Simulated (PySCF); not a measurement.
# C10H14CoO2S2 (quartet): open-shell or spin-flip excitations

Aim: compute the open-shell or spin-flip excitations of C10H14CoO2S2 (quartet) (`CC1=CC(C)=[O]->[Co]2(<-[O]=C(C)C=C(C)[S]2)[S]1`).

Programs: PySCF 2.14.0, with routines of our own; each step states its level. All values are computed. Atoms count from 0.

## Step 1: The starting structure

29 atoms, charge 0, multiplicity 4; geometry from: GFN2-xTB.

## Step 2: Open-shell or spin-flip excitations: unrestricted TDDFT wB97X-D/def2-SVP Co:def2-TZVP

The job: settings as JSON, then the geometry in Å.

```
{"job": {"kind": "uabs", "xc": "wB97X-D", "basis": {"default": "def2-SVP", "Co": "def2-TZVP"}, "nstates": 15, "tda": false, "pol": false}, "charge": 0, "multiplicity": 4}
Co     0.497070    -0.839770    -0.718640
S      0.527660    -0.835970     1.645100
C      1.856920     0.088380     2.168570
C      1.824970     0.459910     3.619980
C      2.894840     0.535810     1.381510
C      3.025060     0.361010    -0.010100
C      4.148860     1.089030    -0.706120
O      2.254470    -0.349210    -0.711780
H      2.821650     0.683540     3.991880
H      1.200020     1.343840     3.749240
H      1.385440    -0.342640     4.206130
H      3.657360     1.132770     1.862870
H      5.088750     0.935570    -0.181130
H      3.934150     2.156720    -0.721100
H      4.235590     0.734160    -1.729660
S     -0.675340     1.083850    -1.434840
C     -2.337660     0.722130    -1.474920
C     -3.232290     1.918920    -1.587820
C     -2.898020    -0.532040    -1.375880
C     -2.208090    -1.742730    -1.169820
C     -3.028880    -2.982420    -0.911300
O     -0.951800    -1.853300    -1.170980
H     -4.213400     1.644200    -1.966710
H     -3.353430     2.369360    -0.602500
H     -2.783680     2.665860    -2.237360
H     -3.977420    -0.593560    -1.398000
H     -3.822400    -3.077790    -1.648070
H     -3.482950    -2.916880     0.076080
H     -2.387450    -3.858720    -0.944610
```

Method: unrestricted TDDFT wB97X-D/def2-SVP Co:def2-TZVP, vertical, gas phase, core orbitals frozen in the response.

Command:

```sh
$ OMP_NUM_THREADS=4 python excited_run.py task.json out
```

The driver reads the jobs from task.json and runs them one after another.

The log of the run:

```text
coarse grid: 116960 points
cycle   1  E = -2697.5106037650  dE =  2.202e+01  |g| = 5.485e+00  |ddm| = 7.323e+00
cycle   2  E = -2476.3505641245  dE =  2.212e+02  |g| = 2.257e+01  |ddm| = 2.558e+01
cycle   3  E = -2612.5836407881  dE = -1.362e+02  |g| = 1.821e+01  |ddm| = 2.020e+01
cycle   4  E = -2654.9508350334  dE = -4.237e+01  |g| = 1.493e+01  |ddm| = 4.442e+00
cycle   5  E = -2681.7343593139  dE = -2.678e+01  |g| = 1.153e+01  |ddm| = 4.026e+00
cycle   6  E = -2695.1384317806  dE = -1.340e+01  |g| = 9.177e+00  |ddm| = 2.801e+00
cycle   7  E = -2703.7219059149  dE = -8.583e+00  |g| = 7.398e+00  |ddm| = 2.912e+00
cycle   8  E = -2706.2593610297  dE = -2.537e+00  |g| = 6.602e+00  |ddm| = 1.778e+00
cycle   9  E = -2708.4916781658  dE = -2.232e+00  |g| = 5.973e+00  |ddm| = 1.781e+00
cycle  10  E = -2610.8952126200  dE =  9.760e+01  |g| = 1.011e+01  |ddm| = 2.598e+01
cycle  11  E = -2712.4140799979  dE = -1.015e+02  |g| = 3.722e+00  |ddm| = 2.585e+01
...
cycle  76  E = -2718.3867067942  dE = -1.576e-08  |g| = 2.242e-05  |ddm| = 4.887e-04
cycle  77  E = -2718.3867068062  dE = -1.198e-08  |g| = 2.156e-05  |ddm| = 4.120e-04
cycle  78  E = -2718.3867068118  dE = -5.610e-09  |g| = 1.972e-05  |ddm| = 2.026e-04
cycle  79  E = -2718.3867068173  dE = -5.547e-09  |g| = 1.839e-05  |ddm| = 1.802e-04
cycle  80  E = -2718.3867068209  dE = -3.519e-09  |g| = 1.732e-05  |ddm| = 1.078e-04
cycle  81  E = -2718.3867068263  dE = -5.424e-09  |g| = 1.605e-05  |ddm| = 1.801e-04
cycle  82  E = -2718.3867068321  dE = -5.797e-09  |g| = 1.502e-05  |ddm| = 2.200e-04
cycle  83  E = -2718.3867068347  dE = -2.581e-09  |g| = 1.330e-05  |ddm| = 1.263e-04
cycle  84  E = -2718.3867068381  dE = -3.476e-09  |g| = 1.249e-05  |ddm| = 1.720e-04
cycle  85  E = -2718.3867068388  dE = -6.767e-10  |g| = 1.136e-05  |ddm| = 5.843e-05
converged SCF energy = -2718.3867068388

<S^2> of the reference = 3.7711 (exact 3.7500)

Excitations
state   eV       nm        f      <S^2>   main configurations
  1   0.1891   6556.5   0.00006   3.772   H-4b->L+2b 0.41, H-2b->L+2b 0.21, Hb->L+2b 0.19  MC
  2   0.3742   3313.3   0.00000   3.770   H-5b->L+2b 0.19, H-4b->L+3b 0.16, H-1b->L+2b 0.14, H-3b->L+2b 0.13  MC
  3   0.7518   1649.2   0.00005   3.770   H-5b->L+3b 0.31, H-1b->L+3b 0.23, H-3b->L+3b 0.22  MC
  4   1.0941   1133.2   0.00000   3.772   H-4b->L+3b 0.26, H-2b->L+3b 0.16, Hb->L+3b 0.15, H-5b->L+2b 0.11  MC
  5   1.3904    891.7   0.00009   3.780   H-4b->L+4b 0.25, H-2b->L+4b 0.15, Hb->L+4b 0.14, H-4b->Lb 0.10  MC
  6   2.0875    593.9   0.00086   3.831   H-5b->L+4b 0.18, H-1b->L+4b 0.17, H-3b->L+4b 0.14, H-1b->Lb 0.12  MC
  7   2.4496    506.1   0.00015   5.531   Hb->Lb 0.23, H-1b->L+1b 0.15, H-1a->L+1a 0.14, Ha->La 0.12  LC
  8   2.4741    501.1   0.00000   5.531   Hb->L+1b 0.22, H-1a->La 0.14, H-1b->Lb 0.14, Ha->L+1a 0.11  LC
  9   2.8541    434.4   0.00028   4.544   Ha->L+1a 0.44, H-1a->La 0.20, H-2a->La 0.11  LC
 10   2.8611    433.3   0.00154   4.629   Ha->La 0.40, H-1a->L+1a 0.20, H-2a->L+1a 0.11  LC
 11   3.2545    381.0   0.00095   4.155   H-2b->Lb 0.36, Hb->Lb 0.17, H-4b->Lb 0.10, H-4b->L+2b 0.10  LC
 12   3.3804    366.8   0.00035   4.615   H-2b->L+1b 0.41, H-3b->Lb 0.17, Hb->L+1b 0.12, H-1b->Lb 0.09  LC
 13   3.4720    357.1   0.01756   4.171   Hb->L+2b 0.30, H-4b->L+2b 0.16, H-2b->Lb 0.14  LMCT
 14   3.6460    340.1   0.01900   3.868   H-1a->La 0.23, Hb->L+1b 0.20, H-1b->Lb 0.20, Ha->L+1a 0.10  LC
 15   3.6683    338.0   0.01470   3.920   H-2b->L+2b 0.59, Hb->L+2b 0.22  LMCT
```

It took 18 min on 4 threads of Arm Neoverse V1, shared host; peak memory 2.6 GiB.

From this job:

| quantity | value |
| --- | --- |
| ⟨S²⟩ | 3.771 |

Löwdin spin populations:

Co0 2.57; S1 0.13; C2 -0.01; C3 0.01; C4 0.02; C5 -0.01; C6 0.00; O7 0.07; H8 0.00; H9 0.00; H10 0.00; H11 0.00; H12 0.00; H13 0.00; H14 0.00; S15 0.13; C16 -0.01; C17 0.01; C18 0.02; C19 -0.01; C20 0.00; O21 0.07; H22 0.00; H23 0.00; H24 0.00; H25 0.00; H26 0.00; H27 0.00; H28 0.00

## Step 3: Open-shell or spin-flip excitations: unrestricted TDA X3LYP/def2-SVP Co:def2-TZVP

The job, as its differences from that of step 2:

```diff
@@ -1,2 +1,2 @@
-{"job": {"kind": "uabs", "xc": "wB97X-D", "basis": {"default": "def2-SVP", "Co": "def2-TZVP"}, "nstates": 15, "tda": false, "pol": false}, "charge": 0, "multiplicity": 4}
+{"job": {"kind": "uabs", "xc": "X3LYP", "basis": {"default": "def2-SVP", "Co": "def2-TZVP"}, "nstates": 25, "tda": true}, "charge": 0, "multiplicity": 4}
 Co     0.497070    -0.839770    -0.718640
```

With the program's defaults for keys left out, this is: unrestricted TDA X3LYP/def2-SVP Co:def2-TZVP, vertical, gas phase, core orbitals frozen in the response.

The log of the run:

```text
coarse grid: 116960 points
cycle   1  E = -2696.6225549144  dE =  2.236e+01  |g| = 5.470e+00  |ddm| = 8.640e+00
cycle   2  E = -2438.6172820828  dE =  2.580e+02  |g| = 2.528e+01  |ddm| = 3.666e+01
cycle   3  E = -2574.9839781421  dE = -1.364e+02  |g| = 1.970e+01  |ddm| = 3.050e+01
cycle   4  E = -2612.4853693854  dE = -3.750e+01  |g| = 1.794e+01  |ddm| = 5.045e+00
cycle   5  E = -2638.9246737473  dE = -2.644e+01  |g| = 1.623e+01  |ddm| = 3.898e+00
cycle   6  E = -2655.3880519369  dE = -1.646e+01  |g| = 1.452e+01  |ddm| = 3.304e+00
cycle   7  E = -2669.3045589842  dE = -1.392e+01  |g| = 1.283e+01  |ddm| = 3.820e+00
cycle   8  E = -2676.5365665315  dE = -7.232e+00  |g| = 1.158e+01  |ddm| = 3.826e+00
cycle   9  E = -2685.3868345619  dE = -8.850e+00  |g| = 1.036e+01  |ddm| = 3.973e+00
cycle  10  E = -2466.6732784128  dE =  2.187e+02  |g| = 1.158e+01  |ddm| = 6.283e+01
cycle  11  E = -2539.2882852002  dE = -7.262e+01  |g| = 1.699e+01  |ddm| = 6.576e+01
...
cycle  85  E = -2718.1967154540  dE =  7.955e-09  |g| = 3.842e-05  |ddm| = 1.701e-04
cycle  86  E = -2718.1967154652  dE = -1.126e-08  |g| = 3.144e-05  |ddm| = 2.550e-04
cycle  87  E = -2718.1967154758  dE = -1.055e-08  |g| = 2.879e-05  |ddm| = 2.853e-04
cycle  88  E = -2718.1967154827  dE = -6.891e-09  |g| = 2.613e-05  |ddm| = 2.099e-04
cycle  89  E = -2718.1967154884  dE = -5.701e-09  |g| = 2.306e-05  |ddm| = 2.078e-04
cycle  90  E = -2718.1967154923  dE = -3.911e-09  |g| = 2.177e-05  |ddm| = 1.378e-04
cycle  91  E = -2718.1967154965  dE = -4.178e-09  |g| = 2.058e-05  |ddm| = 1.566e-04
cycle  92  E = -2718.1967155007  dE = -4.200e-09  |g| = 1.995e-05  |ddm| = 1.746e-04
cycle  93  E = -2718.1967155079  dE = -7.276e-09  |g| = 2.130e-05  |ddm| = 3.350e-04
cycle  94  E = -2718.1967155075  dE =  4.575e-10  |g| = 2.601e-05  |ddm| = 3.055e-05
converged SCF energy = -2718.1967155075

Static polarisability (au): isotropic 185.615, principal 142.958 168.106 245.782

<S^2> of the reference = 3.7751 (exact 3.7500)

Excitations
state   eV       nm        f      <S^2>   main configurations
  1   0.3188   3889.1   0.00002   3.776   Hb->L+2b 0.36, H-4b->L+2b 0.26, Hb->Lb 0.13, H-1b->L+2b 0.08  MC
  2   0.5967   2077.8   0.00000   3.773   H-2b->L+2b 0.16, Hb->L+3b 0.14, H-4b->L+3b 0.12, H-5b->L+2b 0.10  MC
  3   0.9316   1330.9   0.00005   3.771   H-2b->L+3b 0.32, H-3b->L+3b 0.20, H-5b->L+3b 0.20  MC
  4   1.2167   1019.0   0.00003   3.776   Hb->L+3b 0.30, H-4b->L+3b 0.15, H-2b->L+2b 0.12  MC
  5   1.4657    845.9   0.00009   3.792   Hb->L+4b 0.27, Hb->Lb 0.21, H-4b->L+4b 0.15  MC
  6   2.1270    582.9   0.00087   3.887   H-2b->Lb 0.20, H-2b->L+4b 0.19, H-3b->L+4b 0.10, H-5b->L+4b 0.09  MC
  7   2.4337    509.4   0.00046   5.092   Ha->La 0.41, H-1b->Lb 0.13, Hb->Lb 0.11, H-2a->L+1a 0.09  LC
  8   2.4803    499.9   0.00024   4.966   Ha->L+1a 0.48, Hb->L+1b 0.12, H-2a->La 0.09  LC
  9   2.5521    485.8   0.00014   4.725   H-1a->La 0.47, Ha->L+1a 0.27  LC
 10   2.5619    484.0   0.00351   4.678   H-1a->L+1a 0.43, Ha->La 0.33  LC
 11   2.9033    427.0   0.00048   4.127   Hb->Lb 0.32, H-4b->Lb 0.19, H-1b->Lb 0.14, H-4b->L+2b 0.10  LC
 12   3.0212    410.4   0.00001   4.655   Hb->L+1b 0.45, H-1b->L+1b 0.20  LC
 13   3.0597    405.2   0.01515   4.118   Hb->L+2b 0.35, H-1b->Lb 0.23, H-4b->L+2b 0.10  LMCT
 14   3.1731    390.7   0.00296   4.115   H-1a->La 0.31, H-2b->Lb 0.14, Ha->L+1a 0.13, H-2a->La 0.12  LLCT
 15   3.1865    389.1   0.00750   4.153   H-1b->L+2b 0.54, H-2b->L+1b 0.11, H-4b->L+2b 0.11  LMCT
 16   3.2250    384.4   0.01683   4.156   H-1a->L+1a 0.30, Ha->La 0.13, Hb->L+2b 0.13, H-2a->L+1a 0.10  LLCT
 17   3.2629    380.0   0.00006   4.063   H-2b->L+2b 0.27, H-5b->L+2b 0.18, H-1b->L+1b 0.11  LMCT
 18   3.4592    358.4   0.00250   4.367   H-2b->L+1b 0.23, H-1b->L+1b 0.20, H-1b->L+2b 0.16, H-1b->Lb 0.16  LLCT
 19   3.4639    357.9   0.00097   4.246   H-2b->L+1b 0.20, H-1b->L+3b 0.14, H-1b->L+1b 0.12, H-2b->L+2b 0.11  LMCT
 20   3.5086    353.4   0.00003   4.231   H-3b->Lb 0.53, H-5b->Lb 0.15, H-5b->L+2b 0.08  LMCT
 21   3.6083    343.6   0.00003   4.401   H-1b->L+3b 0.41, H-2b->Lb 0.11  LMCT
 22   3.6473    339.9   0.00701   4.847   H-3b->L+1b 0.44, H-4b->Lb 0.09, H-3a->La 0.08  MLCT
 23   3.6804    336.9   0.00005   4.720   H-3b->L+2b 0.39, H-3a->L+1a 0.14  LLCT
 24   3.7259    332.8   0.00669   3.912   H-2b->L+3b 0.38, H-3b->L+3b 0.17, H-5b->L+3b 0.15  LMCT
 25   3.7734    328.6   0.01043   4.889   H-2a->L+1a 0.43, H-3a->La 0.39  LLCT
```

Run time: 17 min. Hardware: 4 threads of Arm Neoverse V1, shared host; peak memory 2.5 GiB.

In short:

| quantity | value |
| --- | --- |
| ⟨S²⟩ | 3.775 |

## Step 4: Outcome

| quantity | value |
| --- | --- |
| lowest and brightest state of nearly pure spin, of 15 (step 2, unrestricted TDDFT wB97X-D/def2-SVP Co:def2-TZVP) | 0.19 eV; 3.65 eV, f = 0.019 |
| lowest and brightest state of nearly pure spin, of 25 (step 3, unrestricted TDA X3LYP/def2-SVP Co:def2-TZVP) | 0.32 eV; 3.73 eV, f = 0.007 |

In words: States whose ⟨S²⟩ lies well above the reference's are mixtures of spin states, an artefact of the unrestricted response, and are left out of the summary. The lowest state of nearly pure spin runs from 0.19 to 0.32 eV over the runs. The geometry comes from tight binding, which is rough for metal atoms, and these values hang on it.
